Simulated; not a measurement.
# BH19C10N2F4 in a box: levels of theory

The task, for BH19C10N2F4 in a box: compare levels of theory; the runs are relaxing the atoms and dielectric response.

Method: DFT PBE+D3(BJ), scalar-relativistic, plane waves, PAW, and further levels as typed in the inputs.

### Step 1. The starting structure

Symmetry: P1, No. 1, triclinic system. Conventional cell: a = 19.000 Å, b = 19.000 Å, c = 19.000 Å, α = 90.00°, β = 90.00°, γ = 90.00°. C (site symmetry 1) is surrounded by 3 H at 1.09 Å. Around C (site symmetry 1) lie 2 H at 1.10 Å. Around N (site symmetry 1) lie 3 C at 1.34 to 1.47 Å. Only part of the 36 independent sites is listed.

As a file:

```
CELL_PARAMETERS angstrom
19.00000 0.00000 0.00000
0.00000 19.00000 0.00000
0.00000 0.00000 19.00000
ATOMIC_POSITIONS crystal
C 0.74487 0.38042 0.52985
C 0.68019 0.42682 0.52126
C 0.61245 0.38540 0.53439
C 0.54601 0.43103 0.53250
C 0.53007 0.46129 0.45953
C 0.46246 0.50473 0.45838
N 0.39966 0.46181 0.47137
C 0.36687 0.41800 0.42307
C 0.31048 0.38862 0.45663
N 0.31006 0.41540 0.52443
C 0.25878 0.39851 0.57888
C 0.36417 0.46001 0.53242
H 0.79274 0.41093 0.52007
H 0.74378 0.33642 0.49268
H 0.74797 0.35897 0.58324
H 0.68363 0.47105 0.55814
H 0.68030 0.44880 0.46798
H 0.60779 0.34279 0.49572
H 0.61552 0.36037 0.58634
H 0.55088 0.47394 0.57081
H 0.50173 0.39829 0.54972
H 0.57337 0.49539 0.44265
H 0.52627 0.41829 0.42124
H 0.46450 0.54679 0.49780
H 0.45610 0.52981 0.40681
H 0.38827 0.41341 0.37081
H 0.27022 0.35193 0.44105
H 0.20782 0.42076 0.56409
H 0.27561 0.42078 0.62919
H 0.25456 0.34134 0.58389
H 0.37711 0.48920 0.57972
B 0.27824 0.59645 0.50689
F 0.30858 0.66358 0.50816
F 0.28347 0.56586 0.57372
F 0.31363 0.55442 0.45779
F 0.20726 0.60193 0.48788
```

### Step 2. Relaxing the atoms: BH19C10N2F4 in a box, no spin

File input.yaml:

```yaml
crystal:
  lattice:
    - [19.0, 0.0, 0.0]
    - [0.0, 19.0, 0.0]
    - [0.0, 0.0, 19.0]
  atoms:
    - { symbol: C, position: [0.74487006, 0.38042083, 0.52985463] }
    - { symbol: C, position: [0.68019049, 0.42682445, 0.52126099] }
    - { symbol: C, position: [0.61244827, 0.38540172, 0.5343897] }
    - { symbol: C, position: [0.5460089, 0.43103427, 0.53249942] }
    - { symbol: C, position: [0.53007306, 0.46128731, 0.45952903] }
    - { symbol: C, position: [0.46246496, 0.50472819, 0.45837997] }
    - { symbol: "N", position: [0.39965655, 0.46180792, 0.47137126] }
    - { symbol: C, position: [0.36687452, 0.41799947, 0.42307311] }
    - { symbol: C, position: [0.3104827, 0.38862202, 0.45662523] }
    - { symbol: "N", position: [0.31005762, 0.41540413, 0.52442783] }
    - { symbol: C, position: [0.2587752, 0.39850627, 0.57888356] }
    - { symbol: C, position: [0.3641657, 0.46001374, 0.53242455] }
    - { symbol: H, position: [0.7927424, 0.41093147, 0.52006649] }
    - { symbol: H, position: [0.74377968, 0.33641712, 0.4926788] }
    - { symbol: H, position: [0.747975, 0.35896505, 0.58323535] }
    - { symbol: H, position: [0.68362644, 0.4710491, 0.5581409] }
    - { symbol: H, position: [0.68030223, 0.4487985, 0.46798199] }
    - { symbol: H, position: [0.60778877, 0.34279322, 0.49571949] }
    - { symbol: H, position: [0.61552088, 0.36037033, 0.58634177] }
    - { symbol: H, position: [0.55087621, 0.47393743, 0.57080571] }
    - { symbol: H, position: [0.50172986, 0.39828959, 0.54971778] }
    - { symbol: H, position: [0.57337476, 0.49539425, 0.44265319] }
    - { symbol: H, position: [0.52627404, 0.41828647, 0.42124491] }
    - { symbol: H, position: [0.46449812, 0.54679347, 0.49779586] }
    - { symbol: H, position: [0.45609626, 0.52981198, 0.40680999] }
    - { symbol: H, position: [0.38826785, 0.41340851, 0.37080875] }
    - { symbol: H, position: [0.27021664, 0.35192689, 0.44105239] }
    - { symbol: H, position: [0.20782064, 0.42075698, 0.56409419] }
    - { symbol: H, position: [0.27561037, 0.42078388, 0.62919125] }
    - { symbol: H, position: [0.25455593, 0.34133689, 0.58388674] }
    - { symbol: H, position: [0.37710517, 0.48919974, 0.57971774] }
    - { symbol: B, position: [0.27823644, 0.59644925, 0.50688841] }
    - { symbol: F, position: [0.30858139, 0.66358288, 0.50816217] }
    - { symbol: F, position: [0.28347391, 0.56585593, 0.5737164] }
    - { symbol: F, position: [0.31363287, 0.55442328, 0.45779387] }
    - { symbol: F, position: [0.2072576, 0.60193491, 0.48788121] }
scf:
  occupations: { method: fixed }
output:
  forces: true
  stress: false
  eigenvalues: true
  write_density: true
  write_potential: true
  elf: true
  volumetric_format: npy
kpoints:
  mp_grid: { grid: [1, 1, 1] }
hamiltonian:
  dispersion: d3bj
relax:
  f_tol: 0.02
  max_steps: 150
```

Run with:

```console
> dft run input.yaml --threads 8 --pin off --max-ram 22528MiB --backend cpu --events-out ev --progress --plain --runs-dir out
```

Output:

```text
Warning: RAYON_NUM_THREADS=8 ignored (pool sized by the plan → 8); use --threads N
Engine: dft, x86_64-unknown-linux-gnu
Pseudopotentials: kind: paw
Pseudopotential: C, paw, valence charge 4, recommended cutoff 420 eV (normal), C.paw
Pseudopotential: N, paw, valence charge 5, recommended cutoff 420 eV (normal), N.paw
Pseudopotential: H, paw, valence charge 1, recommended cutoff 420 eV (normal), H.paw
Pseudopotential: B, paw, valence charge 3, recommended cutoff 420 eV (normal), B.paw
Pseudopotential: F, paw, valence charge 7, recommended cutoff 420 eV (normal), F.paw
Functional definition: PBE
  parameter kappa = 0.804
  parameter beta = 0.06672455060314922
  exchange = pbe_x(kappa = kappa, mu = beta*pi^2/3)
  correlation = pbe_c(beta = beta)
Crystal: 36 atoms, lattice volume = 6859.000 Å³
Basis set: ecut = 420 eV, 133819 PW (Γ), exchange–correlation on 256×256×256 points (8 copies of the dense FFT grid, shifted against one another)
Bands: 86, of which v1, the nominal top of the filled ones, is band 50 counted from 1 (49 counted from 0)
Symmetry: 1 space group operations
Space group: P1 (ITA 1), of the structure as read, at distance tolerance 1.9e-4 Å
k-points: 1
Non-local potential: C, projectors of the file, l = 0: 2, l = 1: 2, l = 2: 1
Non-local potential: N, projectors of the file, l = 0: 2, l = 1: 2, l = 2: 1
Non-local potential: H, projectors of the file, l = 0: 2, l = 1: 1
Non-local potential: B, projectors of the file, l = 0: 2, l = 1: 2, l = 2: 1
Non-local potential: F, projectors of the file, l = 0: 2, l = 1: 2, l = 2: 1
PAW form: soft (Blöchl's): semilocal exchange-correlation on the pseudo side does not see the compensation charge
PAW one-centre angular grid: C, 110 points (default); XC on 64 Gauss nodes
PAW one-centre angular grid: N, 110 points (default); XC on 64 Gauss nodes
PAW one-centre angular grid: H, 110 points (default); XC on 64 Gauss nodes
PAW one-centre angular grid: B, 110 points (default); XC on 64 Gauss nodes
PAW one-centre angular grid: F, 110 points (default); XC on 64 Gauss nodes
Initial density: superposition of atomic densities (neutral atoms: chi_scale 0, normalization atom), corrected by the library's trained network
Initial wavefunctions: pseudopotential atomic-orbital guess
Functional: x = pbe(κ = 0.804, μ = 0.2195149727645171), c = pbe(β = 0.06672455060314922)
SCF iter   1: F=—  HF=-6976.875655 eV  |F-HF|=—  |Δ(HF+E_count)|=         —  Δρ=2.78e-3  dr2=1.05e0  ethr=1.77e-3  ⟨swp⟩=6.0  Hψ=352  notcnv=0  defer=34
preconditioner: auto → Resta (q_TF=auto, 1.348 Å⁻¹)  ε∞=1.1  [insulator: Δε(μ)=4.941 eV  Ē_g=12.108 eV  n_scr=256 (ndim 8)  ℏωp=4.2 eV  f_vac=0.907  ε∞_Penn≈1.1  vacuum switching on, ρ_ref=1.1e-2 e/Å³]
SCF iter   2: F=—  HF=-6976.479231 eV  |F-HF|=—  |Δ(HF+E_count)|=   3.96e-1  Δρ=1.94e-3  dr2=1.92e-1  ethr=1.05e-3  ⟨swp⟩=3.0  Hψ=149  notcnv=0  defer=34
SCF iter   3: F=—  HF=-6976.431332 eV  |F-HF|=—  |Δ(HF+E_count)|=   4.79e-2  Δρ=4.70e-4  dr2=3.16e-2  ethr=1.92e-4  ⟨swp⟩=3.0  Hψ=150  notcnv=0  defer=34
SCF iter   4: F=—  HF=-6976.428328 eV  |F-HF|=—  |Δ(HF+E_count)|=   3.00e-3  Δρ=2.43e-4  dr2=7.99e-3  ethr=3.16e-5  ⟨swp⟩=3.0  Hψ=110  notcnv=0  defer=34
SCF iter   5: F=—  HF=-6976.427573 eV  |F-HF|=—  |Δ(HF+E_count)|=   7.56e-4  Δρ=7.71e-5  dr2=5.29e-4  ethr=7.99e-6  ⟨swp⟩=3.0  Hψ=140  notcnv=0  defer=34
SCF iter   6: F=—  HF=-6976.428191 eV  |F-HF|=—  |Δ(HF+E_count)|=   6.18e-4  Δρ=2.86e-5  dr2=4.34e-5  ethr=5.29e-7  ⟨swp⟩=2.0  Hψ=101  notcnv=0  defer=34
SCF iter   7: F=—  HF=-6976.428320 eV  |F-HF|=—  |Δ(HF+E_count)|=   1.28e-4  Δρ=1.31e-5  dr2=1.03e-5  ethr=1.00e-8  ⟨swp⟩=44.0  Hψ=1561  notcnv=0
iter 8 did not close the SCF: its close was put off until two iterations running show no level that it waits for move by more than its bar (scf_convergence_deferred on its scf_iter line)
SCF iter   8: F=-6976.428335 eV  HF=-6976.428334 eV  |F-HF|=1.38e-6  |Δ(HF+E_count)|=   1.45e-5  Δρ=4.04e-6  dr2=7.66e-7  ethr=1.00e-8  ⟨swp⟩=23.0  Hψ=881  notcnv=0
[... 51 lines left out ...]
  atom  15  H     -0.00055496     0.00042403    -0.00239002
  atom  16  H      0.00039213    -0.00175595    -0.00115805
  atom  17  H      0.00049749     0.00021819     0.00210069
  atom  18  H      0.00007140     0.00211295     0.00125197
  atom  19  H     -0.00044714     0.00010241    -0.00229034
  atom  20  H      0.00036410    -0.00223700    -0.00198765
  atom  21  H      0.00044729     0.00020448    -0.00081369
  atom  22  H      0.00070887    -0.00105011     0.00059717
  atom  23  H     -0.00078839     0.00186465     0.00172710
  atom  24  H      0.00019971    -0.00194752    -0.00166293
  atom  25  H      0.00006558    -0.00132737     0.00304543
  atom  26  H     -0.00139085     0.00136371     0.00457742
  atom  27  H      0.00336854     0.00263128     0.00202792
  atom  28  H      0.00447514     0.00304288     0.00277962
  atom  29  H     -0.00135615    -0.00113692     0.00042394
  atom  30  H     -0.00125161     0.00275653    -0.00365110
  atom  31  H      0.00630917     0.00042650    -0.00854627
  atom  32  B     -0.00761208    -0.00297956     0.00602185
  atom  33  F      0.00545889    -0.01359192    -0.00607804
  atom  34  F     -0.00235365     0.00645822    -0.01193217
  atom  35  F     -0.00270328     0.00041129     0.00044878
  atom  36  F      0.00804310     0.00654929     0.01092904
  max |Σ_I F_I| component: 8.19e-5 eV/Å
--- Band table (eV) ---
[... 1 line left out ...]
--- Relaxed structure (36 steps of the walk, 34 accepted, 0 SCFs on fresh bases) ---
  F+E_penalty+E_count = -6976.92169953 eV   max|allowed force component| = 1.578e-2 eV/Å
  atoms:
    - { symbol: C, position: [0.7413218150256724, 0.39429742263638107, 0.5433217446330527] }
    - { symbol: C, position: [0.6747727179432886, 0.4346283420902699, 0.5231234180862043] }
    - { symbol: C, position: [0.6074740035390795, 0.3941786579968236, 0.5409714948448184] }
    - { symbol: C, position: [0.5391310628262994, 0.43415179575288965, 0.5257340289806625] }
    - { symbol: C, position: [0.5266334698599494, 0.4485235528329359, 0.4475574217270745] }
    - { symbol: C, position: [0.458087969442555, 0.48763497764413816, 0.43221123091177754] }
    - { symbol: N, position: [0.39532430723185064, 0.44677645488159795, 0.4516805038123922] }
    - { symbol: C, position: [0.3621428589275933, 0.3961847329717901, 0.41123520479527303] }
    - { symbol: C, position: [0.30496772643399706, 0.37363311459150816, 0.44858091256228194] }
    - { symbol: N, position: [0.3046600446244366, 0.41069028222869575, 0.5111746348803046] }
    - { symbol: C, position: [0.2505016186643999, 0.40868960487607964, 0.5657615050778244] }
    - { symbol: C, position: [0.35982328152562926, 0.45452518793528746, 0.5120353476157329] }
    - { symbol: H, position: [0.7890575238964718, 0.42409645253394973, 0.530204909736478] }
    - { symbol: H, position: [0.7441160344878596, 0.3435272552938542, 0.5156737548970702] }
    - { symbol: H, position: [0.7425175146519525, 0.3832351931939999, 0.6001067312294116] }
    - { symbol: H, position: [0.6738403106602496, 0.48580709098066205, 0.55042814041379] }
    - { symbol: H, position: [0.6762832744049909, 0.4466811675741234, 0.46645263002132287] }
    - { symbol: H, position: [0.6071441541007239, 0.3437799422196124, 0.5120834774675327] }
    - { symbol: H, position: [0.6085975654147662, 0.3802175736030553, 0.59723263084453] }
    - { symbol: H, position: [0.5391682961700962, 0.4845254951644119, 0.5545396561043456] }
    - { symbol: H, position: [0.4947078702144831, 0.40350894948302224, 0.546928364035825] }
    - { symbol: H, position: [0.5693006344225494, 0.4812501758061683, 0.42616030286833667] }
    - { symbol: H, position: [0.5278773420106732, 0.39868393837556754, 0.4178320558700913] }
    - { symbol: H, position: [0.45430337672269505, 0.5373250474447324, 0.46148357555030733] }
    - { symbol: H, position: [0.45312436457242594, 0.49982805008700737, 0.375982256584682] }
    - { symbol: H, position: [0.38130172372395077, 0.3814170318749659, 0.3596744353922145] }
    - { symbol: H, position: [0.26454721126342184, 0.3356232907460482, 0.4357382156164032] }
    - { symbol: H, position: [0.1987416270536412, 0.41279768492604696, 0.5407657729011823] }
    - { symbol: H, position: [0.2583802256584725, 0.45433927673798474, 0.6000632284081723] }
    - { symbol: H, position: [0.25430615168938836, 0.35945700161823824, 0.5956227839251823] }
    - { symbol: H, position: [0.37082307597826014, 0.49228907222115376, 0.5535839894355485] }
    - { symbol: B, position: [0.3116314302716449, 0.6041730686506352, 0.5529764819042018] }
    - { symbol: F, position: [0.2866187930418382, 0.6700728576751246, 0.5706092955637749] }
    - { symbol: F, position: [0.31628701792664565, 0.5595542214271668, 0.614390534831398] }
    - { symbol: F, position: [0.38087423090425065, 0.6078800325822994, 0.523456134415484] }
    - { symbol: F, position: [0.26702086471379616, 0.569563443341772, 0.5037278240553138] }
```

Wall time 5.9 min (8 threads of Intel Xeon Platinum 8488C (Sapphire Rapids), shared host); peak memory 3.9 GiB.

Relaxation path:

| step | E - E(step 1) (eV/cell) | largest force component (eV/Å) |
| --- | --- | --- |
| 1 | 0.0000 | 1.3279 |
| 2 | -0.2135 | 0.6638 |
| 3 | -0.2649 | 0.2811 |
| 4 | -0.2851 | 0.1088 |
| 5 | -0.3109 | 0.1617 |
| 6 | -0.3362 | 0.2313 |
| 7 | -0.3598 | 0.4208 |
| 8 | -0.3794 | 0.5728 |
| 9 | -0.4008 | 0.3555 |
| 10 | -0.3373 | 0.6392 |
| 11 | -0.4163 | 0.1507 |
| 12 | -0.4240 | 0.0859 |
| 13 | -0.4342 | 0.1239 |
| 14 | -0.4456 | 0.2237 |
| 15 | -0.4555 | 0.2629 |
| 16 | -0.4646 | 0.2158 |
| 17 | -0.4711 | 0.1662 |
| 18 | -0.4747 | 0.0912 |
| 19 | -0.4381 | 0.3446 |
| 20 | -0.4774 | 0.0317 |
| 21 | -0.4797 | 0.0561 |
| 22 | -0.4812 | 0.1516 |
| 23 | -0.4829 | 0.0656 |
| 24 | -0.4840 | 0.0554 |
| 25 | -0.4858 | 0.0509 |
| 26 | -0.4867 | 0.1099 |
| 27 | -0.4880 | 0.0573 |
| 28 | -0.4892 | 0.0224 |
| 29 | -0.4909 | 0.0428 |
| 30 | -0.4915 | 0.0961 |
| 31 | -0.4922 | 0.0479 |
| 32 | -0.4928 | 0.0192 |
| 33 | -0.4928 | 0.0190 |
| 34 | -0.4931 | 0.0138 |
| 35 | -0.4933 | 0.0150 |
| 36 | -0.4934 | 0.0158 |

Step 1 is the start. Steps 10, 19 were tried and not accepted.

Density in a lattice plane of the grid's cell (edges 19.00 and 19.00 Å, at 0.516 of the third edge), which holds C and N and H and F.

Values in e/Å³, 12 rows by 12 columns:
```
0.00 0.00 0.00 0.00 0.00 0.00 0.00 0.00 0.00 0.00 0.00 0.00
0.00 0.00 0.00 0.00 0.00 0.00 0.00 0.00 0.00 0.00 0.00 0.00
0.00 0.00 0.00 0.00 0.00 0.00 0.00 0.00 0.00 0.00 0.00 0.00
0.00 0.00 0.00 0.07 0.07 0.05 0.00 0.00 0.00 0.00 0.00 0.00
0.00 0.00 0.00 4.20 0.44 0.58 0.00 0.00 0.00 0.00 0.00 0.00
0.00 0.00 0.00 0.04 0.27 0.07 0.08 0.05 0.24 0.01 0.00 0.00
0.00 0.00 0.08 0.48 2.40 0.12 0.78 1.06 1.54 0.89 0.06 0.00
0.00 0.00 0.00 0.02 0.04 0.00 0.01 0.44 0.04 1.16 0.00 0.00
0.00 0.00 0.00 0.00 0.00 0.00 0.00 0.00 0.00 0.00 0.00 0.00
0.00 0.00 0.00 0.00 0.00 0.00 0.00 0.00 0.00 0.00 0.00 0.00
0.00 0.00 0.00 0.00 0.00 0.00 0.00 0.00 0.00 0.00 0.00 0.00
0.00 0.00 0.00 0.00 0.00 0.00 0.00 0.00 0.00 0.00 0.00 0.00
```
Columns run along the first of these edges and rows up along the second, over one cell in 12 and 12 even steps from the bottom left corner. Atoms in the plane (fractional): C at (0.67, 0.43), N at (0.30, 0.41), C at (0.36, 0.45), H at (0.74, 0.34), H at (0.61, 0.34), F at (0.38, 0.61).

ELF in the same plane.

Ten even steps from '0' (0.00) to '9' (1.00):
```
000000000000000000000000
000000000000000000000000
000000000000000000000000
000000000000000000000000
000000000000000000000000
000000240000000000000000
000000021750000000000000
000003774670000000000000
000004870200000031000000
000000005800061184015200
000496167230434335399600
000799447313857668598200
000021023001209907950000
000000000000019906970000
000000000000002100310000
000000000000000000000000
000000000000000000000000
000000000000000000000000
000000000000000000000000
000000000000000000000000
```
Columns run along the first of these edges and rows up along the second, over one cell in 24 and 20 even steps from the bottom left corner. Atoms in the plane (fractional): C at (0.67, 0.43), N at (0.30, 0.41), C at (0.36, 0.45), H at (0.74, 0.34), H at (0.61, 0.34), F at (0.38, 0.61).

Both are smooth fields of the valence electrons: close to the nuclei they are not physical.

The highest ELF values outside the cores: 1.00 at H; 0.94 on the C–C line, 0.7 Å from C; 0.92 on the C–N line, 0.7 Å from C.

### Step 3. Dielectric response: PBE

It takes the final geometry of step 2.

File input.yaml:

```yaml
crystal:
  lattice:
    - [19.0, 0.0, 0.0]
    - [0.0, 19.0, 0.0]
    - [0.0, 0.0, 19.0]
  atoms:
    - { symbol: C, position: [0.741321815, 0.3942974226, 0.5433217446] }
    - { symbol: C, position: [0.6747727179, 0.4346283421, 0.5231234181] }
    - { symbol: C, position: [0.6074740035, 0.394178658, 0.5409714948] }
    - { symbol: C, position: [0.5391310628, 0.4341517958, 0.525734029] }
    - { symbol: C, position: [0.5266334699, 0.4485235528, 0.4475574217] }
    - { symbol: C, position: [0.4580879694, 0.4876349776, 0.4322112309] }
    - { symbol: "N", position: [0.3953243072, 0.4467764549, 0.4516805038] }
    - { symbol: C, position: [0.3621428589, 0.396184733, 0.4112352048] }
    - { symbol: C, position: [0.3049677264, 0.3736331146, 0.4485809126] }
    - { symbol: "N", position: [0.3046600446, 0.4106902822, 0.5111746349] }
    - { symbol: C, position: [0.2505016187, 0.4086896049, 0.5657615051] }
    - { symbol: C, position: [0.3598232815, 0.4545251879, 0.5120353476] }
    - { symbol: H, position: [0.7890575239, 0.4240964525, 0.5302049097] }
    - { symbol: H, position: [0.7441160345, 0.3435272553, 0.5156737549] }
    - { symbol: H, position: [0.7425175147, 0.3832351932, 0.6001067312] }
    - { symbol: H, position: [0.6738403107, 0.485807091, 0.5504281404] }
    - { symbol: H, position: [0.6762832744, 0.4466811676, 0.46645263] }
    - { symbol: H, position: [0.6071441541, 0.3437799422, 0.5120834775] }
    - { symbol: H, position: [0.6085975654, 0.3802175736, 0.5972326308] }
    - { symbol: H, position: [0.5391682962, 0.4845254952, 0.5545396561] }
    - { symbol: H, position: [0.4947078702, 0.4035089495, 0.546928364] }
    - { symbol: H, position: [0.5693006344, 0.4812501758, 0.4261603029] }
    - { symbol: H, position: [0.527877342, 0.3986839384, 0.4178320559] }
    - { symbol: H, position: [0.4543033767, 0.5373250474, 0.4614835756] }
    - { symbol: H, position: [0.4531243646, 0.4998280501, 0.3759822566] }
    - { symbol: H, position: [0.3813017237, 0.3814170319, 0.3596744354] }
    - { symbol: H, position: [0.2645472113, 0.3356232907, 0.4357382156] }
    - { symbol: H, position: [0.1987416271, 0.4127976849, 0.5407657729] }
    - { symbol: H, position: [0.2583802257, 0.4543392767, 0.6000632284] }
    - { symbol: H, position: [0.2543061517, 0.3594570016, 0.5956227839] }
    - { symbol: H, position: [0.370823076, 0.4922890722, 0.5535839894] }
    - { symbol: B, position: [0.3116314303, 0.6041730687, 0.5529764819] }
    - { symbol: F, position: [0.286618793, 0.6700728577, 0.5706092956] }
    - { symbol: F, position: [0.3162870179, 0.5595542214, 0.6143905348] }
    - { symbol: F, position: [0.3808742309, 0.6078800326, 0.5234561344] }
    - { symbol: F, position: [0.2670208647, 0.5695634433, 0.5037278241] }
scf:
  occupations: { method: fixed }
output:
  forces: false
  stress: false
  eigenvalues: true
kpoints:
  mp_grid: { grid: [1, 1, 1] }
dielectric: {}
```

Run with:

```console
> dft run input.yaml --threads 8 --pin off --max-ram 22528MiB --backend cpu --events-out ev --progress --plain --runs-dir out
```

Output (excerpt; [...] marks lines left out):

```text
Warning: RAYON_NUM_THREADS=8 ignored (pool sized by the plan → 8); use --threads N
[...]
[... 7 set-up lines as earlier in the session ...]
[...]
Crystal: 36 atoms, lattice volume = 6859.000 Å³
Basis set: ecut = 420 eV, 133819 PW (Γ), exchange–correlation on 256×256×256 points (8 copies of the dense FFT grid, shifted against one another)
Bands: 86, of which v1, the nominal top of the filled ones, is band 50 counted from 1 (49 counted from 0)
[... 1 set-up line as earlier in the session ...]
[...]
    site 30:
         0.15289   -0.10865   -0.05383
        -0.05651    0.37352    0.19733
        -0.01202    0.13583    0.25977
    site 31:
         1.68331   -0.17349   -0.07993
        -0.25096    2.07004    0.11487
        -0.08103    0.20571    1.54475
    site 32:
        -0.52171    0.26224    0.07595
         0.26842   -1.09292   -0.17946
         0.07835   -0.20420   -0.45703
    site 33:
        -0.46938    0.07648    0.02016
         0.08959   -0.86139    0.18946
         0.03825    0.08587   -0.81435
    site 34:
        -0.96991    0.02290    0.25301
         0.12643   -0.64599   -0.06709
         0.24472   -0.06436   -0.50419
    site 35:
        -0.65752   -0.04808   -0.19414
        -0.05478   -0.72303   -0.17897
        -0.18309   -0.21126   -0.63341
  Z* charge neutrality: 8.557e-5 e pre-enforcement
  k-mesh period / interband length: 19.0 Å / 0.98 Å = 19.44 at k = (0.0000, 0.0000, 0.0000), direct gap 4.779 eV — 14 or more, which is no proof of convergence; an axis of the mesh has one division: compare the results on two meshes, or along an axis of vacuum in a longer cell
```

It took 1.8 min on 8 threads of Intel Xeon Platinum 8488C (Sapphire Rapids), shared host; peak memory 6.8 GiB.

(Continued in part 2 of 2.)
